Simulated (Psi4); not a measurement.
# C4H10Zn (diethylzinc (DEZ)): r2SCAN/6-31G(d) (spherical functions), part 2 of 2

Psi4 1.11.

## Step 3: The doublet cation: energy and gradient at U-r2SCAN/6-31G(d) (spherical functions)

Input file c4h10zn.xyz:

```xyz
15
C4H10Zn
C      0.235270     1.980200     1.807360
C      1.039000     0.686130     1.679060
Zn     0.521310    -0.479880     0.193880
C      0.000380    -1.642790    -1.292580
C     -1.157340    -1.131600    -2.150140
H     -0.830540     1.786550     1.957870
H      0.570280     2.589730     2.654020
H      0.320050     2.604740     0.913570
H      0.961770     0.105170     2.605510
H      2.104800     0.917890     1.568710
H     -0.247790    -2.627070    -0.878570
H      0.885570    -1.805020    -1.918630
H     -0.929610    -0.166540    -2.611560
H     -1.402420    -1.823120    -2.963990
H     -2.070730    -0.994400    -1.564490
```

Input file calc.py:

```python
import psi4

psi4.set_memory('1600 MB')
psi4.set_num_threads(1)
psi4.set_output_file('c4h10zn.out', False)

with open('c4h10zn.xyz') as f:
    atoms = ''.join(f.readlines()[2:])
mol = psi4.geometry('1 2\n' + atoms + 'symmetry c1')

psi4.set_options({
    'basis': '6-31G*',
    'reference': 'uks',
    'puream': True,
    'e_convergence': 1e-09,
    'd_convergence': 1e-08,
    'scf_type': 'pk',
    'dft_radial_points': 99,
    'dft_spherical_points': 590,
    'maxiter': 100,
})

e = psi4.gradient("R2SCAN")
print('gradient / Eh bohr^-1')
print(e.np.round(6))
```

The run is started by

```
$ python calc.py
```

c4h10zn.out:

```text
Psi4 1.11 release

gradient() will perform analytic gradient computation.

   => Loading Basis Set <=

    Name: 6-31G*
    Role: ORBITAL
    Keyword: BASIS

         ---------------------------------------------------------
                                   SCF
                              UKS Reference
                        1 Threads,   1525 MiB Core
         ---------------------------------------------------------

  ==> Geometry <==

    Molecular point group: c1
    Full point group: C1

    Geometry (in Angstrom), charge = 1, multiplicity = 2:

       Center              X                  Y                   Z               Mass
    ------------   -----------------  -----------------  -----------------  -----------------
         C           -0.044147526655     2.237418070943     1.703435451693    12.000000000000
         C            0.759582473345     0.943348070943     1.575135451693    12.000000000000
         ZN           0.241892473345    -0.222661929057     0.089955451693    63.929142010000
         C           -0.279037526655    -1.385571929057    -1.396504548307    12.000000000000
         C           -1.436757526655    -0.874381929057    -2.254064548307    12.000000000000
         H           -1.109957526655     2.043768070943     1.853945451693     1.007825032230
         H            0.290862473345     2.846948070943     2.550095451693     1.007825032230
         H            0.040632473345     2.861958070943     0.809645451693     1.007825032230
         H            0.682352473345     0.362388070943     2.501585451693     1.007825032230
         H            1.825382473345     1.175108070943     1.464785451693     1.007825032230
         H           -0.527207526655    -2.369851929057    -0.982494548307     1.007825032230
         H            0.606152473345    -1.547801929057    -2.022554548307     1.007825032230
         H           -1.209027526655     0.090678070943    -2.715484548307     1.007825032230
         H           -1.681837526655    -1.565901929057    -3.067914548307     1.007825032230
         H           -2.350147526655    -0.737181929057    -1.668414548307     1.007825032230

  Running in c1 symmetry.

  Rotational constants: A =      0.28829  B =      0.05068  C =      0.04451 [cm^-1]
  Rotational constants: A =   8642.79791  B =   1519.33950  C =   1334.31126 [MHz]
  Nuclear repulsion =  319.733305634283397

  Charge       = 1
  Multiplicity = 2
  Electrons    = 63
  Nalpha       = 32
  Nbeta        = 31

  ==> Algorithm <==

  SCF Algorithm Type is PK.
  DIIS enabled.
  MOM disabled.
  Fractional occupation disabled.
  Guess Type is SAD.
  Energy threshold   = 1.00e-09
  Density threshold  = 1.00e-08
  Integral threshold = 1.00e-12

  ==> Primary Basis <==

  Basis Set: 6-31G*
    Blend: 6-31G*
    Number of shells: 56
    Number of basis functions: 110
    Number of Cartesian functions: 119
    Spherical Harmonics?: true
    Max angular momentum: 3

  ==> DFT Potential <==

   => LibXC <=

    Version 7.1.2

   => Composite Functional: R2SCAN <=

    r2SCAN Meta-GGA XC Functional  (0.1021/acs.jpclett.0c02405)

    Deriv               =              1
    GGA                 =           TRUE
    Meta                =           TRUE

    Exchange Hybrid     =          FALSE
    MP2 Hybrid          =          FALSE

   => Exchange Functionals <=

    1.0000   XC_MGGA_X_R2SCAN

   => Correlation Functionals <=

    1.0000   XC_MGGA_C_R2SCAN

   => LibXC Density Thresholds  <==

    XC_MGGA_C_R2SCAN:  1.00E-15
    XC_MGGA_X_R2SCAN:  1.00E-11

   => Molecular Quadrature <=

    Radial Scheme          =       TREUTLER
    Pruning Scheme         =           NONE
    Nuclear Scheme         =       TREUTLER

    Blocking Scheme        =         OCTREE
    BS radius alpha        =              1
    Pruning alpha          =              1
    Radial Points          =             99
    Spherical Points       =            590
    Total Points           =         824179
    Total Blocks           =           5641
    Max Points             =            256
    Max Functions          =            106
    Weights Tolerance      =       1.00E-15

  ==> Integral Setup <==

  Using in-core PK algorithm.
   Calculation information:
      Number of atoms:                  15
      Number of AO shells:              56
      Number of primitives:            143
      Number of atomic orbitals:       119
      Number of basis functions:       110

      Integral cutoff                 1.00e-12
      Number of threads:                 1

  Performing in-core PK
  Using 37277130 doubles for integral storage.
  We computed 979971 shell quartets total.
  Whereas there are 1274406 unique shell quartets.

  ==> DiskJK: Disk-Based J/K Matrices <==

    J tasked:                  Yes
    K tasked:                   No
    wK tasked:                  No
    Memory [MiB]:             1117
    Schwarz Cutoff:          1E-12

  Cached 0.6% of DFT collocation blocks in 0.027 [GiB].

  Minimum eigenvalue in the overlap matrix is 7.5091466170E-03.
  Reciprocal condition number of the overlap matrix is 1.3433710902E-03.
    Using symmetric orthogonalization.

  ==> Pre-Iterations <==

  SCF Guess: Superposition of Atomic Densities via on-the-fly atomic UHF (no occupation information).

   -------------------------
    Irrep   Nso     Nmo
   -------------------------
     A        110     110
   -------------------------
    Total     110     110
   -------------------------

  ==> Iterations <==

                        Total Energy        Delta E     RMS |[F,P]|

   @UKS iter SAD: -1933.98172069019370   -1.93398e+03   0.00000e+00
   @UKS iter   1: -1934.72290307487083   -7.41182e-01   2.74174e-02 ADIIS/DIIS
   @UKS iter   2: -1892.99488117765031    4.17280e+01   5.80208e-02 ADIIS/DIIS
   @UKS iter   3: -1936.63013828731687   -4.36353e+01   7.07776e-03 ADIIS/DIIS
   @UKS iter   4: -1936.76264506738198   -1.32507e-01   6.84464e-03 ADIIS/DIIS
   @UKS iter   5: -1937.05851409233969   -2.95869e-01   1.14230e-03 ADIIS/DIIS
   @UKS iter   6: -1937.06396423555725   -5.45014e-03   3.52977e-04 ADIIS/DIIS
   @UKS iter   7: -1937.06462761487137   -6.63379e-04   1.51890e-04 ADIIS/DIIS
   @UKS iter   8: -1937.06469219457517   -6.45797e-05   1.26784e-04 ADIIS/DIIS
   @UKS iter   9: -1937.06480467308052   -1.12479e-04   5.81187e-05 DIIS
   @UKS iter  10: -1937.06483180147211   -2.71284e-05   9.81403e-06 DIIS
   @UKS iter  11: -1937.06483289916218   -1.09769e-06   2.85513e-06 DIIS
   @UKS iter  12: -1937.06483297680984   -7.76477e-08   1.00978e-06 DIIS
   @UKS iter  13: -1937.06483298672174   -9.91190e-09   3.15850e-07 DIIS
   @UKS iter  14: -1937.06483298734111   -6.19366e-10   2.14745e-07 DIIS
   @UKS iter  15: -1937.06483298768194   -3.40833e-10   6.96811e-08 DIIS
   @UKS iter  16: -1937.06483298771582   -3.38787e-11   1.66397e-08 DIIS
   @UKS iter  17: -1937.06483298771673   -9.09495e-13   1.54062e-08 DIIS
   @UKS iter  18: -1937.06483298771673    0.00000e+00   2.12831e-09 DIIS
  Energy and wave function converged.

  ==> Post-Iterations <==

   Electrons on quadrature grid:
      Nalpha   =   31.9999991819 ; deviation = -8.181e-07
      Nbeta    =   30.9999990242 ; deviation = -9.758e-07
      Ntotal   =   62.9999982061 ; deviation = -1.794e-06

   @Spin Contamination Metric:   1.096651331E-02
   @S^2 Expected:                7.500000000E-01
   @S^2 Observed:                7.609665133E-01
   @S   Expected:                5.000000000E-01
   @S   Observed:                5.000000000E-01

    Orbital Energies [Eh]
    ---------------------

    Alpha Occupied:

       1A   -346.935734     2A    -42.279784     3A    -37.235767
       4A    -37.234431     5A    -37.234134     6A    -10.249208
       7A    -10.249189     8A    -10.205520     9A    -10.205519
      10A     -4.981149    11A     -3.356985    12A     -3.353571
      13A     -3.352942    14A     -0.911196    15A     -0.906176
      16A     -0.771893    17A     -0.763365    18A     -0.638763
      19A     -0.625871    20A     -0.617541    21A     -0.601188
      22A     -0.600958    23A     -0.592203    24A     -0.572958
      25A     -0.565103    26A     -0.563648    27A     -0.526768
      28A     -0.517557    29A     -0.492363    30A     -0.488635
      31A     -0.470076    32A     -0.441859

    Alpha Virtual:

      33A     -0.194996    34A     -0.187060    35A     -0.186819
      36A     -0.078564    37A     -0.047064    38A     -0.041739
      39A     -0.016078    40A     -0.015773    41A     -0.011463
      42A      0.012976    43A      0.023991    44A      0.027122
      45A      0.035047    46A      0.039622    47A      0.042378
      48A      0.068677    49A      0.089594    50A      0.114719
      51A      0.164293    52A      0.274476    53A      0.353092
      54A      0.361231    55A      0.391706    56A      0.408953
      57A      0.412798    58A      0.457862    59A      0.466376
      60A      0.470404    61A      0.487996    62A      0.517574
      63A      0.587380    64A      0.607682    65A      0.722704
      66A      0.734127    67A      0.753701    68A      0.753986
      69A      0.758364    70A      0.765613    71A      0.785015
      72A      0.815022    73A      0.839282    74A      0.910001
      75A      0.940678    76A      1.023766    77A      1.184560
      78A      1.280356    79A      1.301464    80A      1.304612
      81A      1.317828    82A      1.449360    83A      1.514143
      84A      1.639876    85A      1.748329    86A      1.766892
      87A      1.792677    88A      1.804880    89A      1.807063
      90A      1.820855    91A      1.827448    92A      1.854136
      93A      1.987616    94A      1.988481    95A      2.047403
      96A      2.097953    97A      2.100346    98A      2.134298
      99A      2.136723   100A      2.137036   101A      2.155580
     102A      2.156702   103A      2.195934   104A      2.219533
     105A      2.330788   106A      2.337733   107A      2.435177
     108A      2.483336   109A      2.542723   110A      2.718912

    Beta Occupied:

       1A   -346.935366     2A    -42.279680     3A    -37.235011
       4A    -37.234279     5A    -37.233982     6A    -10.242246
       7A    -10.242227     8A    -10.205134     9A    -10.205132
      10A     -4.980799    11A     -3.355760    12A     -3.353688
      13A     -3.353052    14A     -0.897917    15A     -0.894134
      16A     -0.758733    17A     -0.751071    18A     -0.625965
      19A     -0.623102    20A     -0.615176    21A     -0.601751
      22A     -0.601533    23A     -0.588106    24A     -0.571182
      25A     -0.554949    26A     -0.548312    27A     -0.522298
      28A     -0.513976    29A     -0.489325    30A     -0.485657
      31A     -0.448400

    Beta Virtual:

      32A     -0.391357    33A     -0.194213    34A     -0.187951
      35A     -0.169667    36A     -0.072556    37A     -0.036217
      38A     -0.035435    39A     -0.012583    40A     -0.011709
      41A     -0.004415    42A      0.020293    43A      0.027480
      44A      0.035971    45A      0.037439    46A      0.046351
      47A      0.051421    48A      0.076793    49A      0.091907
      50A      0.115946    51A      0.178976    52A      0.286272
      53A      0.358956    54A      0.364985    55A      0.394978
      56A      0.415035    57A      0.420763    58A      0.462461
      59A      0.482577    60A      0.493238    61A      0.507147
      62A      0.528649    63A      0.597053    64A      0.611479
      65A      0.727994    66A      0.740473    67A      0.761812
      68A      0.766318    69A      0.768138    70A      0.769757
      71A      0.794713    72A      0.827082    73A      0.849436
      74A      0.918233    75A      0.949692    76A      1.029424
      77A      1.197658    78A      1.292308    79A      1.315781
      80A      1.319307    81A      1.332907    82A      1.464319
      83A      1.542395    84A      1.664275    85A      1.752243
      86A      1.772920    87A      1.802982    88A      1.818626
      89A      1.819359    90A      1.825723    91A      1.837532
      92A      1.856639    93A      1.986695    94A      1.990654
      95A      2.054761    96A      2.106760    97A      2.107108
      98A      2.132885    99A      2.135573   100A      2.141297
     101A      2.154683   102A      2.161131   103A      2.204929
     104A      2.219339   105A      2.333162   106A      2.336986
     107A      2.443845   108A      2.490527   109A      2.553680
     110A      2.730554

    Final Occupation by Irrep:
              A
    DOCC [    31 ]
    SOCC [     1 ]
    NA   [    32 ]
    NB   [    31 ]

  @UKS Final Energy: -1937.06483298771673

   => Energetics <=

    Nuclear Repulsion Energy =            319.7333056342833970
    One-Electron Energy =               -3316.6578426557689454
    Two-Electron Energy =                1156.0546862307282936
    DFT Exchange-Correlation Energy =     -96.1949821969592023
    Empirical Dispersion Energy =           0.0000000000000000
    VV10 Nonlocal Energy =                  0.0000000000000000
    Total Energy =                      -1937.0648329877167271

  UHF NO Occupations:
  HONO-2 :   30  A 1.9997244
  HONO-1 :   31  A 1.9954469
  HONO-0 :   32  A 1.0000000
  LUNO+0 :   33  A 0.0045531
  LUNO+1 :   34  A 0.0002756
  LUNO+2 :   35  A 0.0002261
  LUNO+3 :   36  A 0.0001691

Computation Completed

Properties will be evaluated at   0.000000,   0.000000,   0.000000 [a0]

Properties computed using the SCF density matrix

 Multipole Moments:

 ------------------------------------------------------------------------------------
     Multipole            Electronic (a.u.)      Nuclear  (a.u.)        Total (a.u.)
 ------------------------------------------------------------------------------------

 L = 1.  Multiply by 2.5417464519 to convert [e a0] to [Debye]
 Dipole X            :          4.1385499           -4.1161669            0.0223831
 Dipole Y            :         -3.8095964            3.7891400           -0.0204564
 Dipole Z            :          1.5391156           -1.5309259            0.0081897
 Magnitude           :                                                    0.0314092

 ------------------------------------------------------------------------------------

	total time  =        108 seconds =       1.80 minutes

         ------------------------------------------------------------
                                   SCF GRAD
         ------------------------------------------------------------

  ==> Geometry <==

    Molecular point group: c1
    Full point group: C1

    Geometry (in Angstrom), charge = 1, multiplicity = 2:

       Center              X                  Y                   Z               Mass
    ------------   -----------------  -----------------  -----------------  -----------------
         C           -0.044147526655     2.237418070943     1.703435451693    12.000000000000
         C            0.759582473345     0.943348070943     1.575135451693    12.000000000000
         ZN           0.241892473345    -0.222661929057     0.089955451693    63.929142010000
         C           -0.279037526655    -1.385571929057    -1.396504548307    12.000000000000
         C           -1.436757526655    -0.874381929057    -2.254064548307    12.000000000000
         H           -1.109957526655     2.043768070943     1.853945451693     1.007825032230
         H            0.290862473345     2.846948070943     2.550095451693     1.007825032230
         H            0.040632473345     2.861958070943     0.809645451693     1.007825032230
         H            0.682352473345     0.362388070943     2.501585451693     1.007825032230
         H            1.825382473345     1.175108070943     1.464785451693     1.007825032230
         H           -0.527207526655    -2.369851929057    -0.982494548307     1.007825032230
         H            0.606152473345    -1.547801929057    -2.022554548307     1.007825032230
         H           -1.209027526655     0.090678070943    -2.715484548307     1.007825032230
         H           -1.681837526655    -1.565901929057    -3.067914548307     1.007825032230
         H           -2.350147526655    -0.737181929057    -1.668414548307     1.007825032230

  Nuclear repulsion =  319.733305634283397

  ==> Basis Set <==

  Basis Set: 6-31G*
    Blend: 6-31G*
    Number of shells: 56
    Number of basis functions: 110
    Number of Cartesian functions: 119
    Spherical Harmonics?: true
    Max angular momentum: 3

  ==> DirectJKGrad: Integral-Direct SCF Gradients <==

    Gradient:                    1
    J tasked:                  Yes
    K tasked:                   No
    wK tasked:                  No
    Integrals threads:           1
    Schwarz Cutoff:          1E-12

  ==> DFT Potential <==

   => LibXC <=

    Version 7.1.2

   => Composite Functional: R2SCAN <=

    r2SCAN Meta-GGA XC Functional  (0.1021/acs.jpclett.0c02405)

    Deriv               =              1
    GGA                 =           TRUE
    Meta                =           TRUE

    Exchange Hybrid     =          FALSE
    MP2 Hybrid          =          FALSE

   => Exchange Functionals <=

    1.0000   XC_MGGA_X_R2SCAN

   => Correlation Functionals <=

    1.0000   XC_MGGA_C_R2SCAN

   => LibXC Density Thresholds  <==

    XC_MGGA_C_R2SCAN:  1.00E-15
    XC_MGGA_X_R2SCAN:  1.00E-11

   => Molecular Quadrature <=

    Radial Scheme          =       TREUTLER
    Pruning Scheme         =           NONE
    Nuclear Scheme         =       TREUTLER

    Blocking Scheme        =         OCTREE
    BS radius alpha        =              1
    Pruning alpha          =              1
    Radial Points          =             99
    Spherical Points       =            590
    Total Points           =         824179
    Total Blocks           =           5641
    Max Points             =            256
    Max Functions          =            106
    Weights Tolerance      =       1.00E-15

  -Total Gradient:
     Atom            X                  Y                   Z
    ------   -----------------  -----------------  -----------------
       1        0.009853136651     0.015325325600     0.022855470561
       2       -0.005722355199    -0.030091540682    -0.029882580935
       3       -0.000384911880     0.000357980119    -0.000149639214
       4        0.016645348076     0.020010387017     0.033967941127
       5       -0.005558081798    -0.019247482222    -0.021270585155
       6        0.001848039536    -0.000245022894    -0.003849239302
       7       -0.006247041966     0.001868310372    -0.005416811444
       8       -0.002591634324    -0.003405705329     0.000177747338
       9        0.005945890842     0.011232681990     0.003746549147
      10       -0.003098476694     0.004797667280     0.011952909464
      11        0.000007686412    -0.001947513276    -0.013106067648
      12       -0.008960049261    -0.008450877178    -0.004873490183
      13       -0.001201635337    -0.000352339583     0.004091965849
      14       -0.003813974897     0.007378475284     0.001677662565
      15        0.003202385973     0.002839258416     0.000050083100

	total time  =         15 seconds =       0.25 minutes
```

The script printed:

```text
gradient / Eh bohr^-1
[[ 9.8530e-03  1.5325e-02  2.2855e-02]
 [-5.7220e-03 -3.0092e-02 -2.9883e-02]
 [-3.8500e-04  3.5800e-04 -1.5000e-04]
 [ 1.6645e-02  2.0010e-02  3.3968e-02]
 [-5.5580e-03 -1.9247e-02 -2.1271e-02]
 [ 1.8480e-03 -2.4500e-04 -3.8490e-03]
 [-6.2470e-03  1.8680e-03 -5.4170e-03]
 [-2.5920e-03 -3.4060e-03  1.7800e-04]
 [ 5.9460e-03  1.1233e-02  3.7470e-03]
 [-3.0980e-03  4.7980e-03  1.1953e-02]
 [ 8.0000e-06 -1.9480e-03 -1.3106e-02]
 [-8.9600e-03 -8.4510e-03 -4.8730e-03]
 [-1.2020e-03 -3.5200e-04  4.0920e-03]
 [-3.8140e-03  7.3780e-03  1.6780e-03]
 [ 3.2020e-03  2.8390e-03  5.0000e-05]]
```

Run time: 2.1 min. Hardware: 1 thread of Intel Xeon 6975P-C (Granite Rapids), shared host; peak memory 0.61 GiB.

## Step 4: Results

This closing draws on all 2 parts.

Level: r2SCAN/6-31G* (spherical functions).

| quantity | value |
| --- | --- |
| singlet C4H10Zn: total energy | -1937.36081 Eh |
| singlet C4H10Zn: dipole moment | 0.19 D |
| singlet C4H10Zn: HOMO energy | -5.37 eV |
| singlet C4H10Zn: LUMO energy | -0.25 eV |
| singlet C4H10Zn: HOMO–LUMO gap | 5.12 eV |
| doublet cation: total energy | -1937.06483 Eh |
| doublet cation: HOMO energy (highest over α and β) | -12.02 eV |
| doublet cation: LUMO energy (lowest over α and β) | -10.65 eV |
| doublet cation: ⟨S²⟩ | 0.761 |
| doublet cation: largest force on an atom | 2.201 eV/Å |
| vertical ionisation energy (to the doublet cation) | 8.054 eV |

In words: The vertical ionisation energy comes to 8.05 eV (777 kJ/mol). The negative HOMO energy of the first species, 5.37 eV, lies 2.68 eV below that difference. Mulliken charges (singlet C4H10Zn) run from -0.64 on C2 to +0.55 on Zn3; they depend strongly on the basis.
